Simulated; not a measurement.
**Au: structure types compared**

Aim: relax 2 candidate structures of Au by the same steps and rank them by energy.

Computed with an electronic-structure code (DFT PBEsol, scalar-relativistic, plane waves, PAW, unless a step's input says otherwise).

### Step 1. The structure to begin with

Symmetry: P6/mmm, No. 191, hexagonal system. The conventional cell has a = 2.835 Å, b = 2.835 Å, c = 2.649 Å, α = 90.00°, β = 90.00°, γ = 120.00°. Au (site symmetry 6/mmm) has 8 Au at 2.65 to 2.84 Å as nearest neighbours.

As a file:

```cif
data_structure
_symmetry_space_group_name_H-M 'P6/mmm'
_symmetry_Int_Tables_number 191
_cell_length_a 2.8352
_cell_length_b 2.8352
_cell_length_c 2.6491
_cell_angle_alpha 90.000
_cell_angle_beta 90.000
_cell_angle_gamma 120.000
_cell_volume 18.44
loop_
_atom_site_label
_atom_site_type_symbol
_atom_site_symmetry_multiplicity
_atom_site_Wyckoff_symbol
_atom_site_fract_x
_atom_site_fract_y
_atom_site_fract_z
_atom_site_occupancy
Au1 Au 1 a 0.00000 0.00000 0.00000 1
```

This is candidate A: simple hexagonal type (P6/mmm, No. 191).

### Step 2. Probe: one point at the start (candidate A)

Input file input.yaml:

```yaml
crystal:
  lattice:
    - [2.8352074559, 0.0, 0.0]
    - [-1.417603728, 2.4553616818, 0.0]
    - [0.0, 0.0, 2.6491469666]
  atoms:
    - { symbol: Au, position: [0.0, 0.0, 0.0] }
basis:
  ecutwfc: 420
kpoints:
  mp_grid: { grid: [9, 9, 6] }
hamiltonian:
  xc: pbesol
scf:
  occupations: { method: gaussian, width: 0.1 }
  lower_state_search: "off"
output:
  forces: true
  stress: true
  eigenvalues: true
```

Standard output, cut to the lines that bear on the results:

```text
[...]
SCF converged after 6 iterations
Free energy (F): -13006.975944 eV
[...]
E sigma→0 (E₀):  -13006.974662 eV
Entropy (-TS):   -0.002564 eV (-2.564 meV/atom)
Fermi energy:    17.989086 eV
[...]
--- Forces (eV/Å), atoms counted from 1 ---
  atom   1  Au    -0.00000000     0.00000000     0.00000000
[...]
--- Stress (GPa, compression-positive) ---
       -5.644871      -0.000000       0.000000
        0.000000      -5.644871       0.000000
        0.000000       0.000000       9.821186
  P = ⅓ Tr σ = -0.4895 GPa (-4.895 kbar)
--- Band table (eV; the first three rows and the last of 48) ---
  k-point 0: bands = ["-86.9859", "-38.2873", "-38.2873", "-38.2402", "9.2077", "11.7661", "13.9624", "13.9624", "16.6618", "16.6618", "32.3327", "33.0391", "36.4791", "36.4791"]
[...]
```

Run time: 0.8 s. Hardware: 1 thread of an Arm CPU, shared host; peak memory 0.25 GiB.

Read-out: pressure -0.5 GPa, largest force 0.00 eV/Å, gap on this mesh none (metal). The gap decides the next run's mesh: 24×24×20 points.

### Step 3. Full relaxation (candidate A)

Changes to input.yaml since step 2:

```diff
@@ -10,3 +10,3 @@
 kpoints:
-  mp_grid: { grid: [9, 9, 6] }
+  mp_grid: { grid: [24, 24, 20] }
 hamiltonian:
@@ -15,3 +15,2 @@
   occupations: { method: gaussian, width: 0.1 }
-  lower_state_search: "off"
 output:
@@ -20 +19,6 @@
   eigenvalues: true
+relax:
+  adjacent_minimum: "off"
+  f_tol: 0.01
+  max_steps: 80
+  cell: { stress_tol: 0.05 }
```

Standard output:

```text
Warning: RAYON_NUM_THREADS=1 ignored (pool sized by the plan → 1); use --threads N
Engine: dft, aarch64-unknown-linux-gnu
Pseudopotentials: kind: paw
Pseudopotential: Au, paw, valence charge 19, recommended cutoff 420 eV (normal), Au.paw
Functional definition: PBEsol
  exchange = pbesol_x
  correlation = pbesol_c
Crystal: 1 atoms, lattice volume = 18.442 Å³
Basis set: ecut = 420 eV, 381 PW (Γ), exchange–correlation on 40×40×36 points (8 copies of the dense FFT grid, shifted against one another)
Bands: 14, of which v1, the nominal top of the filled ones, is band 10 counted from 1 (9 counted from 0)
Symmetry: 24 space group operations
Space group: P6/mmm (ITA 191), of the structure as read, at distance tolerance 2.6e-5 Å
k-points: 671 of 11520
Non-local potential: Au, projectors of the file, l = 0: 3, l = 1: 2, l = 2: 2, l = 3: 1
PAW form: soft (Blöchl's): semilocal exchange-correlation on the pseudo side does not see the compensation charge
PAW frozen core: Au, regenerated for the run's functional, and the local potential with it (the file was generated under x = pbe(κ = 0.804, μ = 0.2195149727645171), c = pbe(β = 0.06672455060314922))
PAW one-centre angular grid: Au, 590 points (default); XC on 64 Gauss nodes
Initial density: superposition of atomic densities (neutral atoms: chi_scale 0, normalization atom), corrected by the library's trained network
Initial wavefunctions: pseudopotential atomic-orbital guess
Functional: x = pbesol(κ = 0.804, μ = 0.12345679012345678), c = pbesol(β = 0.046)
SCF iter   1: F=—  HF=-13006.957469 eV  |F-HF|=—  |Δ(HF+E_count)|=         —  Δρ=5.76e-3  dr2=5.77e-3  ethr=1.77e-3  ⟨swp⟩=4.8  Hψ=47943  notcnv=0
preconditioner: auto → none  [metal: Δε(μ)=0.006 eV  Ē_g=15.683 eV  σ=0.100 eV  W_gap=0.03  n_scr=8 (ndim 8)  ℏωp=28.7 eV  f_vac=0.000  D(μ)=0.22/eV (n_scr^D=0)  sad-step TF]
SCF iter   2: F=—  HF=-13006.956335 eV  |F-HF|=—  |Δ(HF+E_count)|=   1.13e-3  Δρ=2.61e-3  dr2=1.17e-3  ethr=3.04e-5  ⟨swp⟩=1.0  Hψ=14835  notcnv=0
SCF iter   3: F=—  HF=-13006.955984 eV  |F-HF|=—  |Δ(HF+E_count)|=   3.51e-4  Δρ=3.33e-4  dr2=9.34e-6  ethr=6.14e-6  ⟨swp⟩=2.2  Hψ=12465  notcnv=0
SCF iter   4: F=—  HF=-13006.955978 eV  |F-HF|=—  |Δ(HF+E_count)|=   5.75e-6  Δρ=1.05e-4  dr2=1.49e-6  ethr=4.92e-8  ⟨swp⟩=2.1  Hψ=13930  notcnv=0
iter 5 did not close the SCF: its close was put off for the readings that it lacked (scf_convergence_deferred on its scf_iter line)
SCF iter   5: F=-13006.955978 eV  HF=-13006.955978 eV  |F-HF|=6.18e-9  |Δ(HF+E_count)|=   7.83e-8  Δρ=1.31e-5  dr2=7.82e-9  ethr=7.85e-9  ⟨swp⟩=2.9  Hψ=16616  notcnv=0
SCF iter   6: F=-13006.955978 eV  HF=-13006.955978 eV  |F-HF|=3.09e-11  |Δ(HF+E_count)|=   6.75e-9  Δρ=7.74e-7  dr2=6.09e-11  ethr=4.11e-11  ⟨swp⟩=2.7  Hψ=32280  notcnv=0
SCF 1 converged in 6 iterations: F = -13006.955978 eV  dr2 = 6.09e-11
relax step   1: F+E_penalty+E_count = -13006.95597819 eV  Δ(F+E_penalty+E_count) = +0.000e0 eV  max|allowed force component| = 0.000e0 eV/Å  Δτ_max = 0.0000 Å  P = -0.987 GPa  Ω = 18.442 Å³  (6 SCF iters, dr2 threshold 1.00e-7 eV, accepted)
Crystal: 1 atoms, lattice volume = 17.753 Å³
Basis set: ecut = 420 eV, 339 PW (Γ), exchange–correlation on 40×40×36 points (8 copies of the dense FFT grid, shifted against one another)
Initial density: handed on by an earlier stage of this run
Initial wavefunctions: those handed on with the density
iter 1 solved again at ethr=2.99e-5 eV; its pass at ethr=3.10e-3 eV (dr2=5.67e-3 eV) is discarded
SCF iter   1: F=—  HF=-13006.977931 eV  |F-HF|=—  |Δ(HF+E_count)|=         —  Δρ=7.31e-3  dr2=5.36e-3  ethr=2.99e-5  ⟨swp⟩=1.3  Hψ=71367  notcnv=0
preconditioner: auto → none  [metal: Δε(μ)=0.014 eV  Ē_g=16.128 eV  σ=0.100 eV  W_gap=0.08  n_scr=8 (ndim 8)  ℏωp=29.2 eV  f_vac=0.000  D(μ)=0.27/eV (n_scr^D=0)]
SCF iter   2: F=—  HF=-13006.977018 eV  |F-HF|=—  |Δ(HF+E_count)|=   9.13e-4  Δρ=3.10e-3  dr2=6.47e-4  ethr=2.82e-5  ⟨swp⟩=2.2  Hψ=12952  notcnv=0
SCF iter   3: F=—  HF=-13006.976973 eV  |F-HF|=—  |Δ(HF+E_count)|=   4.47e-5  Δρ=1.41e-3  dr2=1.28e-4  ethr=3.40e-6  ⟨swp⟩=2.7  Hψ=15497  notcnv=0
SCF iter   4: F=—  HF=-13006.976985 eV  |F-HF|=—  |Δ(HF+E_count)|=   1.15e-5  Δρ=1.32e-4  dr2=7.34e-7  ethr=6.73e-7  ⟨swp⟩=1.1  Hψ=9577  notcnv=0
SCF iter   5: F=—  HF=-13006.976962 eV  |F-HF|=—  |Δ(HF+E_count)|=   2.31e-5  Δρ=2.13e-5  dr2=2.09e-8  ethr=5.26e-10  ⟨swp⟩=5.1  Hψ=42473  notcnv=0
SCF iter   6: F=-13006.976962 eV  HF=-13006.976962 eV  |F-HF|=8.00e-11  |Δ(HF+E_count)|=  5.38e-10  Δρ=1.95e-6  dr2=3.05e-10  ethr=1.10e-10  ⟨swp⟩=1.4  Hψ=28773  notcnv=0
SCF 2 converged in 6 iterations: F = -13006.976962 eV  dr2 = 3.05e-10
relax step   2: F+E_penalty+E_count = -13006.97696164 eV  Δ(F+E_penalty+E_count) = -2.098e-2 eV  max|allowed force component| = 0.000e0 eV/Å  Δτ_max = 0.0000 Å  P = +5.984 GPa  Ω = 17.753 Å³  energy of the carried Pulay correction = +1.892e-4 eV  (6 SCF iters, dr2 threshold 1.00e-7 eV, accepted)
Crystal: 1 atoms, lattice volume = 18.645 Å³
Basis set: ecut = 420 eV, 393 PW (Γ), exchange–correlation on 40×40×36 points (8 copies of the dense FFT grid, shifted against one another)
iter 1 solved again at ethr=1.81e-5 eV; its pass at ethr=3.10e-3 eV (dr2=3.45e-3 eV) is discarded
SCF iter   1: F=—  HF=-13006.993127 eV  |F-HF|=—  |Δ(HF+E_count)|=         —  Δρ=4.66e-3  dr2=3.49e-3  ethr=1.81e-5  ⟨swp⟩=1.2  Hψ=70904  notcnv=0
preconditioner: auto → none  [metal: Δε(μ)=0.011 eV  Ē_g=15.667 eV  σ=0.100 eV  W_gap=0.06  n_scr=8 (ndim 8)  ℏωp=28.5 eV  f_vac=0.000  D(μ)=0.33/eV (n_scr^D=0)]
SCF iter   2: F=—  HF=-13006.992294 eV  |F-HF|=—  |Δ(HF+E_count)|=   8.33e-4  Δρ=2.07e-3  dr2=3.62e-4  ethr=1.81e-5  ⟨swp⟩=2.0  Hψ=12808  notcnv=0
SCF iter   3: F=—  HF=-13006.992197 eV  |F-HF|=—  |Δ(HF+E_count)|=   9.70e-5  Δρ=8.79e-4  dr2=5.67e-5  ethr=1.90e-6  ⟨swp⟩=2.5  Hψ=14925  notcnv=0
SCF iter   4: F=—  HF=-13006.992180 eV  |F-HF|=—  |Δ(HF+E_count)|=   1.70e-5  Δρ=2.13e-4  dr2=2.87e-6  ethr=2.98e-7  ⟨swp⟩=1.0  Hψ=9394  notcnv=0
SCF iter   5: F=-13006.992180 eV  HF=-13006.992180 eV  |F-HF|=1.68e-8  |Δ(HF+E_count)|=   3.84e-7  Δρ=2.74e-5  dr2=3.72e-8  ethr=5.26e-10  ⟨swp⟩=3.1  Hψ=34607  notcnv=0
SCF 3 converged in 5 iterations: F = -13006.992180 eV  dr2 = 3.72e-8
relax step   3: F+E_penalty+E_count = -13006.99217996 eV  Δ(F+E_penalty+E_count) = -1.522e-2 eV  max|allowed force component| = 0.000e0 eV/Å  Δτ_max = 0.0000 Å  P = -2.737 GPa  Ω = 18.645 Å³  energy of the carried Pulay correction = -6.544e-5 eV  (5 SCF iters, dr2 threshold 1.00e-7 eV, accepted)
Crystal: 1 atoms, lattice volume = 18.307 Å³
iter 1 solved again at ethr=2.26e-6 eV; its pass at ethr=3.10e-3 eV (dr2=4.29e-4 eV) is discarded
SCF iter   1: F=—  HF=-13006.995552 eV  |F-HF|=—  |Δ(HF+E_count)|=         —  Δρ=1.44e-3  dr2=3.85e-4  ethr=2.26e-6  ⟨swp⟩=1.6  Hψ=63505  notcnv=0
preconditioner: auto → none  [metal: Δε(μ)=0.043 eV  Ē_g=15.819 eV  σ=0.100 eV  W_gap=0.23  n_scr=8 (ndim 8)  ℏωp=28.8 eV  f_vac=0.000  D(μ)=0.33/eV (n_scr^D=0)]
SCF iter   2: F=—  HF=-13006.995456 eV  |F-HF|=—  |Δ(HF+E_count)|=   9.67e-5  Δρ=6.51e-4  dr2=3.60e-5  ethr=2.03e-6  ⟨swp⟩=2.0  Hψ=12819  notcnv=0
SCF iter   3: F=—  HF=-13006.995424 eV  |F-HF|=—  |Δ(HF+E_count)|=   3.16e-5  Δρ=2.58e-4  dr2=4.78e-6  ethr=1.89e-7  ⟨swp⟩=2.6  Hψ=15020  notcnv=0
SCF iter   4: F=-13006.995423 eV  HF=-13006.995423 eV  |F-HF|=1.34e-8  |Δ(HF+E_count)|=   8.58e-7  Δρ=4.21e-5  dr2=9.45e-8  ethr=5.26e-10  ⟨swp⟩=3.2  Hψ=35291  notcnv=0
SCF 4 converged in 4 iterations: F = -13006.995423 eV  dr2 = 9.45e-8
relax step   4: F+E_penalty+E_count = -13006.99542333 eV  Δ(F+E_penalty+E_count) = -3.243e-3 eV  max|allowed force component| = 0.000e0 eV/Å  Δτ_max = 0.0000 Å  P = -0.152 GPa  Ω = 18.307 Å³  energy of the carried Pulay correction = +3.082e-5 eV  (4 SCF iters, dr2 threshold 1.00e-7 eV, accepted)
Crystal: 1 atoms, lattice volume = 18.286 Å³
iter 1 solved again at ethr=2.15e-8 eV; its pass at ethr=3.10e-3 eV (dr2=4.09e-6 eV) is discarded
SCF iter   1: F=—  HF=-13006.995470 eV  |F-HF|=—  |Δ(HF+E_count)|=         —  Δρ=1.30e-4  dr2=1.89e-6  ethr=2.15e-8  ⟨swp⟩=2.8  Hψ=63495  notcnv=0
preconditioner: auto → none  [metal: Δε(μ)=0.029 eV  Ē_g=15.840 eV  σ=0.100 eV  W_gap=0.16  n_scr=8 (ndim 8)  ℏωp=28.8 eV  f_vac=0.000  D(μ)=0.32/eV (n_scr^D=0)]
SCF iter   2: F=—  HF=-13006.995455 eV  |F-HF|=—  |Δ(HF+E_count)|=   1.52e-5  Δρ=6.55e-5  dr2=2.57e-7  ethr=9.96e-9  ⟨swp⟩=2.2  Hψ=12501  notcnv=0
SCF iter   3: F=-13006.995455 eV  HF=-13006.995455 eV  |F-HF|=4.94e-9  |Δ(HF+E_count)|=   2.42e-8  Δρ=2.60e-5  dr2=4.93e-8  ethr=5.26e-10  ⟨swp⟩=4.8  Hψ=37469  notcnv=0
SCF 5 converged in 3 iterations: F = -13006.995455 eV  dr2 = 4.93e-8
relax step   5: F+E_penalty+E_count = -13006.99545462 eV  Δ(F+E_penalty+E_count) = -3.129e-5 eV  max|allowed force component| = 0.000e0 eV/Å  Δτ_max = 0.0000 Å  P = +0.006 GPa  Ω = 18.286 Å³  energy of the carried Pulay correction = +3.723e-5 eV  (3 SCF iters, dr2 threshold 1.00e-7 eV, accepted)
Basis set: ecut = 420 eV, 381 PW (Γ), exchange–correlation on 40×40×40 points (8 copies of the dense FFT grid, shifted against one another)
Initial wavefunctions: pseudopotential atomic-orbital guess (no wavefunctions were taken with the density)
iter 1 solved again at ethr=2.70e-9 eV; its pass at ethr=3.10e-3 eV (dr2=5.13e-7 eV) is discarded
SCF iter   1: F=—  HF=-13006.995369 eV  |F-HF|=—  |Δ(HF+E_count)|=         —  Δρ=1.93e-4  dr2=3.28e-7  ethr=2.70e-9  ⟨swp⟩=4.2  Hψ=79077  notcnv=0
preconditioner: auto → none  [metal: Δε(μ)=0.029 eV  Ē_g=15.841 eV  σ=0.100 eV  W_gap=0.16  n_scr=8 (ndim 8)  ℏωp=28.8 eV  f_vac=0.000  D(μ)=0.32/eV (n_scr^D=0)]
SCF iter   2: F=—  HF=-13006.995378 eV  |F-HF|=—  |Δ(HF+E_count)|=   9.20e-6  Δρ=9.54e-5  dr2=6.88e-8  ethr=1.73e-9  ⟨swp⟩=1.0  Hψ=9394  notcnv=0
SCF iter   3: F=—  HF=-13006.995380 eV  |F-HF|=—  |Δ(HF+E_count)|=   1.80e-6  Δρ=8.06e-6  dr2=4.20e-9  ethr=3.62e-10  ⟨swp⟩=2.6  Hψ=16166  notcnv=0
SCF iter   4: F=—  HF=-13006.995380 eV  |F-HF|=—  |Δ(HF+E_count)|=   6.42e-9  Δρ=2.84e-6  dr2=4.38e-10  ethr=2.21e-11  ⟨swp⟩=2.2  Hψ=13611  notcnv=0
SCF iter   5: F=—  HF=-13006.995380 eV  |F-HF|=—  |Δ(HF+E_count)|=  9.79e-10  Δρ=6.20e-7  dr2=1.96e-11  ethr=2.31e-12  ⟨swp⟩=2.2  Hψ=13405  notcnv=0
SCF iter   6: F=-13006.995380 eV  HF=-13006.995380 eV  |F-HF|=3.64e-12  |Δ(HF+E_count)|=  5.64e-11  Δρ=5.68e-8  dr2=2.83e-13  ethr=1.00e-12  ⟨swp⟩=5.1  Hψ=34925  notcnv=0
SCF 6 converged in 6 iterations: F = -13006.995380 eV  dr2 = 2.83e-13
relax step   6: F+E_penalty+E_count = -13006.99538015 eV  Δ(F+E_penalty+E_count) = +7.447e-5 eV  max|allowed force component| = 0.000e0 eV/Å  Δτ_max = 0.0000 Å  P = +0.008 GPa  Ω = 18.286 Å³  stress off target by 3.05e-2 GPa  SCF on the basis re-selected at this cell (its energy is not comparable with the rows above)  (6 SCF iters)
basis re-selected at this cell: Δ(F+E_penalty+E_count) = +7.447e-5 eV, ΔP = +0.002 GPa vs the last step (what re-selecting the basis moved, of the pressure what is left beyond the Pulay correction that the steps carried, after the strain that the cell walked since its last selection, with what the two solves' SCF thresholds leave and, on support functions, any second-order correction that the steps lacked; it is no measure of the basis error at this ecutwfc). The dense FFT grid was sized anew with the basis: this SCF ran on 20×20×20 points, the steps before it on 20×20×18, so part of this shift can come from that change (see relax.cell in the input reference). This SCF's stress stands 3.05e-2 GPa from its target on what of the cell is left free (relax.cell.stress_tol is 5.00e-2 GPa) and its largest allowed force component is 0.00e0 eV/Å (relax.f_tol is 1.00e-2 eV/Å): within both
SCF converged after 6 iterations
Free energy (F): -13006.995380 eV
Harris-Foulkes:  -13006.995380 eV  (|F-HF|=3.64e-12)
Internal energy: -13006.993756 eV  (E = F + TS)
E sigma→0 (E₀):  -13006.994568 eV
Entropy (-TS):   -0.001624 eV (-1.624 meV/atom)
Fermi energy:    18.391269 eV
--- Per-component energies (eV) ---
  E_band       = -244.060373
  E_kinetic    = 604.684806
  E_local      = -1869.777381  (includes V_loc(G=0)·N_el)
  E_nonlocal   = 77.119431
  E_hartree    = 790.987654
  E_xc         = -226.562698
  E_vxc        = -274.579514  (∫ρ·V_xc dr)
  E_paw        = -9565.542524  (= ΣΔE_a)
  E_vpaw       = -363.484364  (= ΣTr[D̂ρ^β])
  E_aug_tail   = 0.001366  (compensation charges beyond the density's cutoff)
  E_ewald      = -2818.213890
  E_core_change = 0.309479  (= ΣΔE_core)
  E_smearing   = -0.001624  (= −TS)
  E_closure    = 0.000000  (closes the sum)
  Σ components = -13006.995380   (vs F -13006.995380, Δ=0.00e0)
--- Forces (eV/Å), atoms counted from 1 ---
  atom   1  Au     0.00000000     0.00000000     0.00000000
  max |Σ_I F_I| component: 8.22e-33 eV/Å
--- Stress (GPa, compression-positive) ---
        0.027269      -0.000000       0.000000
       -0.000000       0.027269       0.000000
        0.000000       0.000000      -0.030525
  P = ⅓ Tr σ = 0.0080 GPa (0.080 kbar)
--- Band table (eV; the first three rows and the last of 671) ---
  k-point 0: bands = ["-86.8563", "-38.1489", "-38.1489", "-38.1076", "9.2870", "12.0861", "14.0536", "14.0536", "16.7617", "16.7617", "30.9883", "33.6651", "37.8915", "37.8915"]
  k-point 1: bands = ["-86.8560", "-38.1485", "-38.1485", "-38.1127", "9.3409", "12.1369", "14.0601", "14.0601", "16.7268", "16.7268", "30.5324", "33.7047", "38.0298", "38.0298"]
  k-point 2: bands = ["-86.8554", "-38.1474", "-38.1474", "-38.1274", "9.4961", "12.2921", "14.0788", "14.0788", "16.6267", "16.6267", "29.4420", "33.8223", "38.4384", "38.4384"]
  k-point 670: bands = ["-86.8311", "-38.3207", "-38.3207", "-38.2726", "13.1109", "13.1109", "14.4973", "14.4973", "17.3875", "25.1902", "26.7961", "27.9352", "27.9352", "31.2939"]
--- Relaxed structure (5 steps of the walk, 5 accepted, 1 SCFs on fresh bases) ---
  F+E_penalty+E_count = -13006.99538015 eV   max|allowed force component| = 0.000e0 eV/Å   (the final SCF, on the basis selected at the relaxed cell)
  cell:  # Å, volume = 18.2857 Å³
    - [2.77173298144558, 2.8221229842121393e-11, 0.0]
    - [-1.3858664907472302, 2.4003911744249438, 0.0]
    - [0.0, 0.0, 2.7483868599595427]
  atoms:
    - { symbol: Au, position: [0.0, 0.0, 0.0] }
```

Wall time 52 s (1 thread of an Arm CPU, shared host); peak memory 0.44 GiB.

Step by step:

| step | E - E(step 1) (eV/cell) | largest force component (eV/Å) | pressure (GPa) | volume (Å³) |
| --- | --- | --- | --- | --- |
| 1 | 0.0000 | 0.0000 | -0.99 | 18.44 |
| 2 | -0.0210 | 0.0000 | 5.98 | 17.75 |
| 3 | -0.0362 | 0.0000 | -2.74 | 18.64 |
| 4 | -0.0394 | 0.0000 | -0.15 | 18.31 |
| 5 | -0.0395 | 0.0000 | 0.01 | 18.29 |
| 6 | -0.0394 | 0.0000 | 0.01 | 18.29 |

Step 1 is the start. Step 6 repeats the geometry before it on a plane-wave basis chosen anew for that cell, so its energy need not be comparable with the rows above.

|  | before | after | change |
| --- | --- | --- | --- |
| a (Å) | 2.835 | 2.772 | -2.2 % |
| b (Å) | 2.835 | 2.772 | -2.2 % |
| c (Å) | 2.649 | 2.748 | +3.7 % |
| volume (Å³/atom) | 18.44 | 18.29 | -0.8 % |
| shortest distance (Å) | 2.649 | 2.748 | +3.7 % |
| space group (0.01 Å) | P6/mmm | P6/mmm | same |

Forces and stress were held to the start's 24 operations: a distortion of lower symmetry was not tested.

### Step 4. Candidate B: graphite type (P6_3/mmc, No. 194)

The structure is hexagonal, space group P6_3/mmc (No. 194). The conventional cell has a = 3.213 Å, b = 3.213 Å, c = 8.751 Å, α = 90.00°, β = 90.00°, γ = 120.00°. Au (site symmetry -6m2) is surrounded by 3 Au at 1.86 Å.

```
CELL_PARAMETERS angstrom
3.21304 0.00000 0.00000
-1.60652 2.78258 0.00000
0.00000 0.00000 8.75097
ATOMIC_POSITIONS crystal
Au 0.00000 0.00000 0.25000
Au 0.00000 0.00000 0.75000
Au 0.33333 0.66667 0.75000
Au 0.66667 0.33333 0.25000
```

### Step 5. A first look at the start (candidate B)

Input file input.yaml:

```yaml
crystal:
  lattice:
    - [3.2130423376, 0.0, 0.0]
    - [-1.6065211688, 2.7825762878, 0.0]
    - [0.0, 0.0, 8.7509689683]
  atoms:
    - { symbol: Au, position: [0.0, 0.0, 0.25] }
    - { symbol: Au, position: [0.0, 0.0, 0.75] }
    - { symbol: Au, position: [0.3333333333, 0.6666666667, 0.75] }
    - { symbol: Au, position: [0.6666666667, 0.3333333333, 0.25] }
basis:
  ecutwfc: 420
kpoints:
  mp_grid: { grid: [6, 6, 2] }
hamiltonian:
  xc: pbesol
scf:
  occupations: { method: gaussian, width: 0.1 }
  lower_state_search: "off"
output:
  forces: true
  stress: true
  eigenvalues: true
```

Standard output, cut to the lines that bear on the results:

```text
Warning: RAYON_NUM_THREADS=1 ignored (pool sized by the plan → 1); use --threads N
[...]
[... 3 set-up lines as earlier in the session ...]
[...]
Crystal: 4 atoms, lattice volume = 78.238 Å³
Basis set: ecut = 420 eV, 1589 PW (Γ), exchange–correlation on 48×48×120 points (8 copies of the dense FFT grid, shifted against one another)
[...]
--- Forces (eV/Å), atoms counted from 1 ---
  atom   1  Au     0.00000000     0.00000000     0.00000000
  atom   2  Au     0.00000000    -0.00000000     0.00000000
  atom   3  Au     0.00000000     0.00000000     0.00000000
  atom   4  Au     0.00000000    -0.00000000     0.00000000
[...]
--- Stress (GPa, compression-positive) ---
      514.341617       0.000000       0.000000
        0.000000     514.341617       0.000000
        0.000000       0.000000      -2.359214
  P = ⅓ Tr σ = 342.1080 GPa (3421.080 kbar)
--- Band table (eV; the first three rows and the last of 14) ---
[...]
```

It took 2.6 s on 1 thread of an Arm CPU, shared host; peak memory 0.33 GiB.

Read-out: pressure 342.1 GPa, largest force 0.00 eV/Å, gap on this mesh none (metal). Stress or forces are large, so a loose relaxation on a coarse mesh comes first.

[end of part 1 of 4]
